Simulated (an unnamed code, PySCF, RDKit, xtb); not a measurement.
**CH5AlF2Si: a search for the lowest isomer**

Task: start from the formula CH5AlF2Si, draw up candidate structures, narrow them down in stages, and characterise the one that lies lowest at 298.15 K.

The funnel: GFN2-xTB relaxations, single points with a density functional, relaxations at PBE-D3(BJ)/def2-SVP, harmonic vibrations, and a last energy at a higher level. All values are calculated.

7 further runs of the same task are left out: 7 set aside as unsound or not needed.

### 1 Candidates

A program enumerates the bonding patterns with one Lewis structure each (two rings at most, one unusual centre or charged pair), with their diastereomers. O–O, O–halogen and N–halogen bonds and N–N–N chains are not drawn. That gives 29 candidates.

c061 F[CH2][AlH][SiH2]F; c068 FC[Si@H](F)[AlH2]; c173 [CH3][AlH][SiH](F)F; c202 F[CH2][Al@H-]([F])[SiH2+]; c216 FC[SiH2][AlH][F]; c243 F[SiH](F)[CH2][AlH2]; c251 C[SiH+][AlH-]([F])[F]; c256 FC(F)[SiH+][AlH3-]; c261 C[Si@H](F)[AlH][F]; c347 [CH2+][Al-]([F])([F])[SiH3]; c429 FC(F)[SiH2][AlH2]; c456 C[Si](F)(F)[AlH2]; c459 FC[SiH+][AlH2-][F]; c462 [CH3][AlH2-][Si+](F)F; c464 C[SiH2][Al]([F])[F]; c494 [CH3][Al]([F])[SiH2]F; c517 F[SiH2][C@H](F)[AlH2]; c543 C[Si+](F)[AlH2-][F]; c551 [CH3][Al@H-]([F])[SiH+]F; c614 F[CH](F)[AlH][SiH3]; c653 [F][AlH][CH2][SiH2]F; c676 F[C](F)([AlH2])[SiH3]; c737 [F][AlH][C@H](F)[SiH3]; c753 F[CH2][AlH2-][SiH+]F; c844 [CH3][Al-]([F])([F])[SiH2+]; c874 FC[Si+](F)[AlH3-]; c935 [F][Al]([F])[CH2][SiH3]; c956 F[CH](F)[AlH2-][SiH2+]; c985 F[CH2][Al]([F])[SiH3].

Candidates are built by distance geometry, with a force field where one applies, in up to four conformers (letters a to d). 6 starts with atoms placed at random are added, to find patterns that the rules miss.

### 2 First filter: tight binding

All 58 starts are relaxed the same way. One of them, c874b (enumerated, embedded by distance geometry and UFF), in full:

Input file start.xyz:

```xyz
10
c874b
C     -3.868892     1.020741    -1.263335
Al    -0.573597     0.815202     0.429002
F     -3.185638     2.144432    -1.689456
F     -3.290309    -1.391368     0.594969
Si    -2.746540     0.035226    -0.071089
H     -4.761209     1.333449    -0.644559
H     -4.149839     0.395496    -2.118707
H      0.300977     0.904875    -0.976002
H      0.129028    -0.218170     1.373228
H     -0.646218     2.245031     1.098244
```

Run with:

```sh
xtb start.xyz --gfn 2 --opt
```

The log of the run, shortened:

```text
* xtb version 6.7.1
[...]
          :  # basis functions                  37          :
[...]
          :  # electrons                        30          :
[...]
          :  Hamiltonian                  GFN2-xTB          :
[...]
          :  net charge                          0          :
          :  unpaired electrons                  0          :
[...]
   *** convergence criteria satisfied after 26 iterations ***
[...]
   *** GEOMETRY OPTIMIZATION CONVERGED AFTER 44 ITERATIONS ***
[...]
   *** convergence criteria satisfied after 3 iterations ***
[...]
         ::                     SUMMARY                     ::
         :::::::::::::::::::::::::::::::::::::::::::::::::::::
         :: total energy             -16.995399676793 Eh    ::
         :: gradient norm              0.000973070516 Eh/a0 ::
         :: HOMO-LUMO gap              2.184638896568 eV    ::
         ::.................................................::
         :: SCC energy               -17.066696460067 Eh    ::
         :: -> isotropic ES            0.065591709749 Eh    ::
         :: -> anisotropic ES         -0.002006856937 Eh    ::
         :: -> anisotropic XC         -0.017743753797 Eh    ::
         :: -> dispersion             -0.006580036805 Eh    ::
         :: repulsion energy           0.071296783274 Eh    ::
         :: add. restraining           0.000000000000 Eh    ::
         :: total charge              -0.000000000000 e     ::
         :::::::::::::::::::::::::::::::::::::::::::::::::::::
[...]
        15        2.0000           -0.3940927             -10.7238 (HOMO)
        16                         -0.3138087              -8.5392 (LUMO)
[...]
          | TOTAL ENERGY              -16.995399676793 Eh   |
          | GRADIENT NORM               0.000973070516 Eh/α |
          | HOMO-LUMO GAP               2.184638896568 eV   |
           -------------------------------------------------
[...]
```

### 3 Distinct minima at GFN2-xTB

58 of the 58 relaxations converged; 12 ended on a minimum already found. 46 distinct structures remain, the lowest 22 here:

```
label             start                       SMILES after     spin  energy (kcal/mol)           note
c251a             drawn          [CH3][SiH][AlH]([F])[F] ‡  singlet                0.0               
c464a             drawn                C[SiH2][Al]([F])[F]  singlet                0.1               
c347a             drawn            [F][Al]([F])[CH2][SiH3]  singlet                6.4  bonds changed
 c954            random         [F][AlH]([F])[CH2][SiH2] ‡  singlet                9.8               
 c087  random and drawn         [F][AlH]1[CH2][SiH2][F]1 ‡  singlet               10.9               
c543b             drawn          [CH3][Si]([F])[AlH2][F] ‡  singlet               13.3               
c844a             drawn        [CH3][Al]([F])([F])[SiH2] ‡  singlet               14.9               
c261a             drawn                 C[Si@H](F)[AlH][F]  singlet               18.6               
c494b             drawn              [CH3][Al]([F])[SiH2]F  singlet               21.5               
c551a             drawn          [CH3][AlH]([F])[SiH][F] ‡  singlet               25.7               
 c344            random          [CH3][AlH]([F])[SiH][F] ‡  singlet               26.9               
c243a             drawn         [F][SiH]1[CH2][AlH2][F]1 ‡  singlet               31.6  bonds changed
c462a             drawn          [CH3][AlH2]1[F][Si]1[F] ‡  singlet               43.5  bonds changed
c173a             drawn                [CH3][AlH][SiH](F)F  singlet               43.9               
c456a             drawn                  C[Si](F)(F)[AlH2]  singlet               44.8               
c173b             drawn                [CH3][AlH][SiH](F)F  singlet               45.2               
 c665            random  [F][AlH]1([F])[CH2][Si]1.[H][H] ‡  singlet               46.1     fell apart
c216b             drawn         [F][AlH]1[F][CH2][SiH2]1 ‡  singlet               53.7  bonds changed
c737b             drawn          [F][AlH]1[F][CH]1[SiH3] ‡  singlet               59.4  bonds changed
c737a             drawn          [F][AlH]1[F][CH]1[SiH3] ‡  singlet               59.5  bonds changed
c216a             drawn                   FC[SiH2][AlH][F]  singlet               63.5               
c459b             drawn           [F][CH2][SiH][AlH2][F] ‡  singlet               64.0
```

‡ marks the bonded skeleton alone, with all bonds drawn single: no Lewis structure was assigned that passes a check against the bond lengths.

### 4 Second filter: single points

A choice of the minima (the low ones first, few conformers of a pattern, up to a cap) and the lowest that fell apart get a single point at r2SCAN-D4/def2-SVP on the tight-binding geometry, and one at HF/STO-3G for comparison. The lowest singlets are also tried as triplets at the same geometry (label ending in t). The first, c251a:

Input file input.yaml:

```yaml
crystal:
  periodic: [false, false, false]
  atoms:
    - {symbol: C, position_ang: [-0.791043, 2.206844, -0.591318]}
    - {symbol: Al, position_ang: [-2.192381, 1.499146, 2.733116]}
    - {symbol: F, position_ang: [-1.236457, 2.779158, 3.204528]}
    - {symbol: F, position_ang: [-1.401529, 0.052070, 2.475819]}
    - {symbol: Si, position_ang: [-2.475475, 2.013610, 0.287587]}
    - {symbol: H, position_ang: [0.019302, 2.168286, 0.135552]}
    - {symbol: H, position_ang: [-0.622156, 1.413358, -1.317596]}
    - {symbol: H, position_ang: [-0.716623, 3.155747, -1.120004]}
    - {symbol: H, position_ang: [-3.355021, 1.993991, -0.913941]}
    - {symbol: H, position_ang: [-3.501030, 1.368351, 3.506325]}
basis:
  gaussian: {orbitals: def2-SVP}
hamiltonian: {xc: r2scan, dispersion: d4}
scf: {lower_state_search: "off"}
```

Run with:

```sh
dft run input.yaml --threads 2 --pin off --max-ram 4350MiB --events-out events.jsonl --progress --plain --runs-dir runs
```

The log of the run, shortened:

```text
Warning: RAYON_NUM_THREADS=2 ignored (pool sized by the plan → 2); use --threads N
Functional definition: r2SCAN
  name "r2SCAN"
[...]
1133 factors; their error is unknown
[...]
mean field -21015.11207650 eV, -772.2911242570 hartree, gradient 7.6e-6 eV, S^2 0.000000; 0 other end points of the search recorded, 0 dependent functions left out
reference -21015.11209031 eV, -772.2911247642 hartree; 28, 28 occupied and 75, 75 virtual orbitals, 1133 factors
Total energy: -21015.16162019 eV, -772.2929449538 hartree
Checks for a lower state left out: stability, starts, cluster_reference, orbital_swaps, neighbouring_geometries, increment
```

It took 2.1 s on 2 threads of Arm Neoverse V1, shared host.

Relative energies in kcal/mol, each column from its lowest structure that stays in one piece:

```
 label                             SMILES     spin  GFN2-xTB  HF/STO-3G  r2SCAN-D4/def2-SVP
 c347a            [F][Al]([F])[CH2][SiH3]  singlet       6.4        0.0                 0.0
 c464a                C[SiH2][Al]([F])[F]  singlet       0.1        0.5                 1.3
  c087         [F][AlH]1[CH2][SiH2][F]1 ‡  singlet      10.9        0.9                 8.1
 c494b              [CH3][Al]([F])[SiH2]F  singlet      21.5       20.9                22.3
 c261a                 C[Si@H](F)[AlH][F]  singlet      18.6       22.3                22.8
  c954         [F][AlH]([F])[CH2][SiH2] ‡  singlet       9.8       69.8                30.9
 c844a        [CH3][Al]([F])([F])[SiH2] ‡  singlet      14.9       52.7                42.8
 c251a          [CH3][SiH][AlH]([F])[F] ‡  singlet       0.0       54.2                43.2
 c543b          [CH3][Si]([F])[AlH2][F] ‡  singlet      13.3       61.6                53.2
  c665  [F][AlH]1([F])[CH2][Si]1.[H][H] ‡  singlet      46.1      132.7                82.5
c464at                C[SiH2][Al]([F])[F]  triplet         –          –               110.8
 c087t         [F][AlH]1[CH2][SiH2][F]1 ‡  triplet         –          –               122.6
c347at            [F][Al]([F])[CH2][SiH3]  triplet         –          –               142.8
```

‡ marks the bonded skeleton alone, with all bonds drawn single: no Lewis structure was assigned that passes a check against the bond lengths.

### 5 A second chance for lost patterns

Some ordinary bonding patterns rearranged or fell apart under GFN2-xTB. Their starts are relaxed at r2SCAN-D4/def2-SVP instead (label ending in r). The first, c061ar:

Input file input.yaml:

```yaml
crystal:
  periodic: [false, false, false]
  atoms:
    - {symbol: C, position_ang: [-3.009171, 1.305429, 0.720823]}
    - {symbol: Al, position_ang: [-1.446887, 1.661710, -0.524580]}
    - {symbol: F, position_ang: [-2.553063, 1.255628, 2.039997]}
    - {symbol: F, position_ang: [0.461281, -0.443342, -2.150874]}
    - {symbol: Si, position_ang: [0.339426, 0.146652, -0.602137]}
    - {symbol: H, position_ang: [-3.479663, 0.342706, 0.465794]}
    - {symbol: H, position_ang: [-3.743814, 2.151346, 0.626619]}
    - {symbol: H, position_ang: [-1.464789, 2.979997, -1.447468]}
    - {symbol: H, position_ang: [0.030136, -0.983449, 0.343791]}
    - {symbol: H, position_ang: [1.589128, 0.782688, -0.219687]}
basis:
  gaussian:
    orbitals: def2-SVP
relax:
  f_tol: 0.01
scf:
  lower_state_search: off
hamiltonian:
  xc: r2scan
  dispersion: d4
```

Run with:

```sh
dft run input.yaml --threads 2 --pin off --max-ram 4350MiB --events-out events.jsonl --progress --plain --runs-dir runs
```

The log of the run, shortened:

```text
Warning: RAYON_NUM_THREADS=2 ignored (pool sized by the plan → 2); use --threads N
[...]
[... 2 set-up lines as earlier in the session ...]
[...]
1133 factors; their error is unknown
[...]
mean field -21012.70940780 eV, -772.2028278107 hartree, gradient 2.8e-6 eV, S^2 0.000000; 0 other end points of the search recorded, 0 dependent functions left out
[...]
reference -21012.70941951 eV, -772.2028282410 hartree; 28, 28 occupied and 75, 75 virtual orbitals, 1133 factors
[...]
Atom 6 at    -3.011783     2.453701     1.235466 Å, force    -0.000168     0.000241    -0.000761 eV/Å
Atom 7 at    -2.187657     2.331922    -2.192115 Å, force     0.000212    -0.000477     0.001080 eV/Å
Atom 8 at    -0.082026    -1.254642    -0.195875 Å, force     0.000603     0.002474    -0.000996 eV/Å
Atom 9 at     1.076224     0.691709     0.617659 Å, force     0.000130    -0.000728     0.000559 eV/Å
Dipole moment:    -0.461755     0.271338     0.008956 e Å
Checks for a lower state left out: stability, starts, cluster_reference, orbital_swaps, neighbouring_geometries, increment
```

It took 56 s on 2 threads of Arm Neoverse V1, shared host.

Energies at r2SCAN-D4/def2-SVP after that relaxation, from the lowest structure of the screen (which was not relaxed at this level):

```
 label              SMILES     spin  energy (kcal/mol)
c061ar  F[CH2][AlH][SiH2]F  singlet               92.2
```

(Continued in part 2 of 3.)
